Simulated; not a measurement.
**MgBe3: a trial structure relaxed**

Aim: relax MgBe3 from this start, BiF3 (D0_3) type (Fm-3m, No. 225), and see where it ends.

Method: DFT PBE, scalar-relativistic, plane waves, PAW.

## Step 1: Starting point

Symmetry: Fm-3m, No. 225, cubic system. Conventional cell: a = 5.858 Å, b = 5.858 Å, c = 5.858 Å, α = 90.00°, β = 90.00°, γ = 90.00°. Mg (site symmetry m-3m) is surrounded by 8 Be at 2.54 Å. Be (site symmetry m-3m) has 8 Be at 2.54 Å as nearest neighbours. Around Be (site symmetry -43m) lie 4 Mg at 2.54 Å and 4 Be at 2.54 Å.

As a file:

```xyz
4
Lattice="0.0000 2.9288 2.9288 2.9288 0.0000 2.9288 2.9288 2.9288 0.0000" Properties=species:S:1:pos:R:3 pbc="T T T"
Mg    0.0000    0.0000    0.0000
Be    2.9288    2.9288    2.9288
Be    1.4644    1.4644    1.4644
Be    4.3932    4.3932    4.3932
```

## Step 2: A first look at the start

Input file input.yaml:

```yaml
crystal:
  lattice:
    - [0.0, 2.9288052961, 2.9288052961]
    - [2.9288052961, 0.0, 2.9288052961]
    - [2.9288052961, 2.9288052961, 0.0]
  atoms:
    - { symbol: Mg, position: [0.0, 0.0, 0.0] }
    - { symbol: Be, position: [0.5, 0.5, 0.5] }
    - { symbol: Be, position: [0.25, 0.25, 0.25] }
    - { symbol: Be, position: [0.75, 0.75, 0.75] }
basis:
  ecutwfc: 420
kpoints:
  mp_grid: { grid: [6, 6, 6] }
hamiltonian:
  xc: pbe
scf:
  occupations: { method: gaussian, width: 0.1 }
  lower_state_search: "off"
output:
  forces: true
  stress: true
  eigenvalues: true
```

The run is started by

```console
dft run input.yaml --threads 1 --pin off --max-ram 2560MiB --backend cpu --events-out ev --progress --plain --runs-dir out
```

Standard output, shortened:

```text
[...]
SCF converged after 6 iterations
Free energy (F): -2200.280692 eV
[...]
E sigma→0 (E₀):  -2200.277113 eV
Entropy (-TS):   -0.007158 eV (-1.790 meV/atom)
Fermi energy:    6.352423 eV
[...]
--- Forces (eV/Å), atoms counted from 1 ---
  atom   1  Mg    -0.00000000     0.00000000    -0.00000000
  atom   2  Be     0.00000000     0.00000000     0.00000000
  atom   3  Be     0.00000000    -0.00000000    -0.00000000
  atom   4  Be     0.00000000    -0.00000000    -0.00000000
[...]
--- Stress (GPa, compression-positive) ---
       -8.529893       0.000000      -0.000000
       -0.000000      -8.529893      -0.000000
        0.000000       0.000000      -8.529893
  P = ⅓ Tr σ = -8.5299 GPa (-85.299 kbar)
--- Band table (eV; the first three rows and the last of 16) ---
  k-point 0: bands = ["-69.3596", "-36.1136", "-36.1136", "-36.1136", "-2.7748", "6.8862", "6.8862", "6.8862", "8.1189", "8.1189", "8.1189", "10.7582"]
[...]
```

Run time: 0.35 s. Hardware: 1 thread of AMD EPYC 9B45 (Zen 5), shared host; peak memory 0.34 GiB.

Read-out: pressure -8.5 GPa, largest force 0.00 eV/Å, gap on this mesh none (metal). Stress or forces are large, so a loose relaxation on a coarse mesh comes first.

## Step 3: Rough relaxation on the coarse mesh

Changes to input.yaml since step 2:

```diff
@@ -23 +23,6 @@
   eigenvalues: true
+relax:
+  adjacent_minimum: "off"
+  f_tol: 0.04
+  max_steps: 70
+  cell: { stress_tol: 0.4 }
```

The run is started by

```console
dft run input.yaml --threads 1 --pin off --max-ram 2560MiB --backend cpu --events-out ev --progress --plain --runs-dir out
```

Standard output:

```text
Warning: RAYON_NUM_THREADS=1 ignored (pool sized by the plan → 1); use --threads N
Engine: dft, x86_64-unknown-linux-gnu
Pseudopotentials: kind: paw
Pseudopotential: Mg, paw, valence charge 10, recommended cutoff 420 eV (normal), Mg.paw
Pseudopotential: Be, paw, valence charge 2, recommended cutoff 420 eV (normal), Be.paw
Functional definition: PBE
  parameter kappa = 0.804
  parameter beta = 0.06672455060314922
  exchange = pbe_x(kappa = kappa, mu = beta*pi^2/3)
  correlation = pbe_c(beta = beta)
Crystal: 4 atoms, lattice volume = 50.246 Å³
Basis set: ecut = 420 eV, 941 PW (Γ), exchange–correlation on 60×60×60 points (8 copies of the dense FFT grid, shifted against one another)
Bands: 12, of which v1, the nominal top of the filled ones, is band 8 counted from 1 (7 counted from 0)
Symmetry: 48 space group operations
Space group: Fm-3m (ITA 225), of the structure as read, at distance tolerance 3.7e-5 Å
k-points: 16 of 216
Non-local potential: Mg, projectors of the file, l = 0: 3, l = 1: 2, l = 2: 1
Non-local potential: Be, projectors of the file, l = 0: 2, l = 1: 2, l = 2: 1
PAW form: soft (Blöchl's): semilocal exchange-correlation on the pseudo side does not see the compensation charge
PAW one-centre angular grid: Mg, 110 points (default); XC on 64 Gauss nodes
PAW one-centre angular grid: Be, 110 points (default); XC on 64 Gauss nodes
Initial density: superposition of atomic densities (neutral atoms: chi_scale 0, normalization atom), corrected by the library's trained network
Initial wavefunctions: pseudopotential atomic-orbital guess
Functional: x = pbe(κ = 0.804, μ = 0.2195149727645171), c = pbe(β = 0.06672455060314922)
SCF iter   1: F=—  HF=-2200.284646 eV  |F-HF|=—  |Δ(HF+E_count)|=         —  Δρ=3.16e-3  dr2=1.10e-2  ethr=1.77e-3  ⟨swp⟩=5.8  Hψ=1117  notcnv=0
preconditioner: auto → none  [insulator: Δε(μ)=0.108 eV  Ē_g=6.911 eV  σ=0.100 eV  W_gap=0.51  n_scr=14 (ndim 8)  ℏωp=14.8 eV  f_vac=0.000  D(μ)=1.49/eV (n_scr^D=14)  ε∞_Penn≈5.6]
SCF iter   2: F=—  HF=-2200.280721 eV  |F-HF|=—  |Δ(HF+E_count)|=   3.93e-3  Δρ=7.38e-4  dr2=2.81e-4  ethr=6.86e-5  ⟨swp⟩=1.4  Hψ=335  notcnv=0
SCF iter   3: F=—  HF=-2200.280680 eV  |F-HF|=—  |Δ(HF+E_count)|=   4.11e-5  Δρ=2.93e-4  dr2=3.43e-5  ethr=1.76e-6  ⟨swp⟩=1.8  Hψ=234  notcnv=0
SCF iter   4: F=—  HF=-2200.280692 eV  |F-HF|=—  |Δ(HF+E_count)|=   1.26e-5  Δρ=3.16e-5  dr2=2.72e-7  ethr=2.14e-7  ⟨swp⟩=1.6  Hψ=233  notcnv=0
iter 5 did not close the SCF: its close was put off for the readings that it lacked (scf_convergence_deferred on its scf_iter line)
SCF iter   5: F=-2200.280692 eV  HF=-2200.280692 eV  |F-HF|=1.48e-9  |Δ(HF+E_count)|=   7.59e-8  Δρ=2.69e-6  dr2=2.56e-9  ethr=1.70e-9  ⟨swp⟩=2.3  Hψ=312  notcnv=0
SCF iter   6: F=-2200.280692 eV  HF=-2200.280692 eV  |F-HF|=6.37e-12  |Δ(HF+E_count)|=  6.16e-10  Δρ=2.84e-7  dr2=1.75e-11  ethr=1.60e-11  ⟨swp⟩=1.7  Hψ=593  notcnv=0
SCF 1 converged in 6 iterations: F = -2200.280692 eV  dr2 = 1.75e-11
relax step   1: F+E_penalty+E_count = -2200.28069229 eV  Δ(F+E_penalty+E_count) = +0.000e0 eV  max|allowed force component| = 6.939e-18 eV/Å  Δτ_max = 0.0000 Å  P = -8.530 GPa  Ω = 50.246 Å³  (6 SCF iters, dr2 threshold 1.00e-7 eV, accepted)
Crystal: 4 atoms, lattice volume = 43.906 Å³
Basis set: ecut = 420 eV, 869 PW (Γ), exchange–correlation on 60×60×60 points (8 copies of the dense FFT grid, shifted against one another)
Initial density: handed on by an earlier stage of this run
Initial wavefunctions: those handed on with the density
iter 1 solved again at ethr=1.31e-4 eV; its pass at ethr=3.10e-3 eV (dr2=2.09e-2 eV) is discarded
SCF iter   1: F=—  HF=-2200.480458 eV  |F-HF|=—  |Δ(HF+E_count)|=         —  Δρ=4.97e-3  dr2=2.10e-2  ethr=1.31e-4  ⟨swp⟩=1.0  Hψ=1428  notcnv=0
preconditioner: auto → none  [insulator: Δε(μ)=0.182 eV  Ē_g=7.613 eV  σ=0.100 eV  W_gap=0.56  n_scr=14 (ndim 8)  ℏωp=15.9 eV  f_vac=0.000  D(μ)=1.55/eV (n_scr^D=14)  ε∞_Penn≈5.3]
SCF iter   2: F=—  HF=-2200.469392 eV  |F-HF|=—  |Δ(HF+E_count)|=   1.11e-2  Δρ=1.47e-3  dr2=1.40e-3  ethr=1.31e-4  ⟨swp⟩=2.0  Hψ=305  notcnv=0
SCF iter   3: F=—  HF=-2200.468008 eV  |F-HF|=—  |Δ(HF+E_count)|=   1.38e-3  Δρ=2.82e-4  dr2=3.53e-5  ethr=8.74e-6  ⟨swp⟩=2.0  Hψ=254  notcnv=0
SCF iter   4: F=—  HF=-2200.467936 eV  |F-HF|=—  |Δ(HF+E_count)|=   7.18e-5  Δρ=5.26e-5  dr2=4.83e-7  ethr=2.20e-7  ⟨swp⟩=2.0  Hψ=319  notcnv=0
SCF iter   5: F=-2200.467935 eV  HF=-2200.467935 eV  |F-HF|=9.32e-9  |Δ(HF+E_count)|=   1.32e-6  Δρ=7.63e-6  dr2=1.18e-8  ethr=2.50e-9  ⟨swp⟩=5.3  Hψ=898  notcnv=0
SCF 2 converged in 5 iterations: F = -2200.467935 eV  dr2 = 1.18e-8
relax step   2: F+E_penalty+E_count = -2200.46793455 eV  Δ(F+E_penalty+E_count) = -1.872e-1 eV  max|allowed force component| = 1.099e-17 eV/Å  Δτ_max = 0.0000 Å  P = +0.106 GPa  Ω = 43.906 Å³  energy of the carried Pulay correction = +8.883e-4 eV  (5 SCF iters, dr2 threshold 4.00e-7 eV, accepted)
Basis set: ecut = 420 eV, 869 PW (Γ), exchange–correlation on 54×54×54 points (8 copies of the dense FFT grid, shifted against one another)
Initial wavefunctions: pseudopotential atomic-orbital guess (no wavefunctions were taken with the density)
iter 1 solved again at ethr=5.73e-9 eV; its pass at ethr=3.10e-3 eV (dr2=9.17e-7 eV) is discarded
SCF iter   1: F=—  HF=-2200.467327 eV  |F-HF|=—  |Δ(HF+E_count)|=         —  Δρ=7.06e-5  dr2=2.38e-7  ethr=5.73e-9  ⟨swp⟩=3.4  Hψ=1692  notcnv=0
preconditioner: auto → none  [insulator: Δε(μ)=0.170 eV  Ē_g=7.614 eV  σ=0.100 eV  W_gap=0.55  n_scr=14 (ndim 8)  ℏωp=15.9 eV  f_vac=0.000  D(μ)=1.57/eV (n_scr^D=14)  ε∞_Penn≈5.3]
SCF iter   2: F=—  HF=-2200.467302 eV  |F-HF|=—  |Δ(HF+E_count)|=   2.52e-5  Δρ=3.40e-5  dr2=4.94e-8  ethr=1.49e-9  ⟨swp⟩=2.5  Hψ=315  notcnv=0
SCF iter   3: F=-2200.467302 eV  HF=-2200.467302 eV  |F-HF|=1.38e-8  |Δ(HF+E_count)|=   4.36e-7  Δρ=5.84e-6  dr2=1.93e-9  ethr=1.60e-11  ⟨swp⟩=3.2  Hψ=822  notcnv=0
SCF 3 converged in 3 iterations: F = -2200.467302 eV  dr2 = 1.93e-9
relax step   3: F+E_penalty+E_count = -2200.46730240 eV  Δ(F+E_penalty+E_count) = +6.321e-4 eV  max|allowed force component| = 6.939e-18 eV/Å  Δτ_max = 0.0000 Å  P = +0.092 GPa  Ω = 43.906 Å³  stress off target by 9.25e-2 GPa  SCF on the basis re-selected at this cell (its energy is not comparable with the rows above)  (3 SCF iters)
basis re-selected at this cell: Δ(F+E_penalty+E_count) = +6.321e-4 eV, ΔP = -0.014 GPa vs the last step (what re-selecting the basis moved, of the pressure what is left beyond the Pulay correction that the steps carried, after the strain that the cell walked since its last selection, with what the two solves' SCF thresholds leave and, on support functions, any second-order correction that the steps lacked; it is no measure of the basis error at this ecutwfc). The dense FFT grid was sized anew with the basis: this SCF ran on 27×27×27 points, the steps before it on 30×30×30, so part of this shift can come from that change (see relax.cell in the input reference). This SCF's stress stands 9.25e-2 GPa from its target on what of the cell is left free (relax.cell.stress_tol is 4.00e-1 GPa) and its largest allowed force component is 6.94e-18 eV/Å (relax.f_tol is 4.00e-2 eV/Å): within both
SCF converged after 3 iterations
Free energy (F): -2200.467302 eV
Harris-Foulkes:  -2200.467302 eV  (|F-HF|=1.38e-8)
Internal energy: -2200.459455 eV  (E = F + TS)
E sigma→0 (E₀):  -2200.463379 eV
Entropy (-TS):   -0.007848 eV (-1.962 meV/atom)
Fermi energy:    7.628389 eV
--- Per-component energies (eV) ---
  E_band       = -317.596675
  E_kinetic    = 134.085047
  E_local      = -1687.246929  (includes V_loc(G=0)·N_el)
  E_nonlocal   = 108.142460
  E_hartree    = 627.344190
  E_xc         = -86.836430
  E_vxc        = -97.955018  (∫ρ·V_xc dr)
  E_paw        = -469.524637  (= ΣΔE_a)
  E_vpaw       = -29.311354  (= ΣTr[D̂ρ^β])
  E_aug_tail   = -0.000006  (compensation charges beyond the density's cutoff)
  E_ewald      = -826.423150
  E_smearing   = -0.007848  (= −TS)
  E_closure    = 0.000000  (closes the sum)
  Σ components = -2200.467302   (vs F -2200.467302, Δ=0.00e0)
--- Forces (eV/Å), atoms counted from 1 ---
  atom   1  Mg     0.00000000     0.00000000     0.00000000
  atom   2  Be     0.00000000     0.00000000     0.00000000
  atom   3  Be    -0.00000000     0.00000000    -0.00000000
  atom   4  Be     0.00000000    -0.00000000     0.00000000
  max |Σ_I F_I| component: 1.45e-18 eV/Å
--- Stress (GPa, compression-positive) ---
        0.092458      -0.000000       0.000000
       -0.000000       0.092458      -0.000000
        0.000000      -0.000000       0.092458
  P = ⅓ Tr σ = 0.0925 GPa (0.925 kbar)
--- Band table (eV; the first three rows and the last of 16) ---
  k-point 0: bands = ["-68.0175", "-34.7727", "-34.7727", "-34.7727", "-2.2642", "7.9985", "7.9985", "7.9985", "9.4305", "9.4305", "9.4305", "12.4723"]
  k-point 1: bands = ["-68.0175", "-34.7735", "-34.7729", "-34.7729", "-1.9275", "5.6705", "7.4693", "7.4693", "9.9494", "9.9494", "10.7671", "11.7815"]
  k-point 2: bands = ["-68.0174", "-34.7751", "-34.7731", "-34.7731", "-0.9249", "2.9579", "7.0716", "7.0716", "8.9843", "8.9843", "11.1827", "12.0199"]
  k-point 15: bands = ["-68.0173", "-34.7753", "-34.7745", "-34.7741", "2.0951", "2.1550", "3.2720", "3.3534", "8.8891", "10.3534", "12.2652", "14.0612"]
--- Relaxed structure (2 steps of the walk, 2 accepted, 1 SCFs on fresh bases) ---
  F+E_penalty+E_count = -2200.46730240 eV   max|allowed force component| = 6.939e-18 eV/Å   (the final SCF, on the basis selected at the relaxed cell)
  cell:  # Å, volume = 43.9057 Å³
    - [1.6305190505265886e-33, 2.800035707197731, 2.800035707197731]
    - [2.800035707197731, 1.2228892878949416e-33, 2.800035707197731]
    - [2.800035707197731, 2.800035707197731, 4.0762976263164716e-34]
  atoms:
    - { symbol: Mg, position: [3.6002620111214414e-33, -5.436012047233592e-33, -5.699044888228763e-34] }
    - { symbol: Be, position: [0.5, 0.5, 0.5] }
    - { symbol: Be, position: [0.25, 0.25, 0.25] }
    - { symbol: Be, position: [0.75, 0.75, 0.75] }
```

It took 0.95 s on 1 thread of AMD EPYC 9B45 (Zen 5), shared host; peak memory 0.36 GiB.

Step by step:

```csv
step,energy from step 1 (eV/cell),largest force component (eV/Å),pressure (GPa),volume (Å³)
1,0.0000,0.0000,-8.53,50.25
2,-0.1872,0.0000,0.11,43.91
3,-0.1866,0.0000,0.09,43.91
```

Step 1 is the start. Step 3 repeats the geometry before it on a plane-wave basis chosen anew for that cell, so its energy need not be comparable with the rows above.

Lengths and angles in the start's conventional setting:

|  | before | after | change |
| --- | --- | --- | --- |
| a (Å) | 5.858 | 5.600 | -4.4 % |
| b (Å) | 5.858 | 5.600 | -4.4 % |
| c (Å) | 5.858 | 5.600 | -4.4 % |
| volume (Å³/atom) | 12.56 | 10.98 | -12.6 % |
| shortest distance (Å) | 2.536 | 2.425 | -4.4 % |
| space group (0.01 Å) | Fm-3m | Fm-3m | same |

The run keeps the 48 symmetry operations of the start, so it could not have lowered the symmetry.

(Part 1 of 4 ends here.)
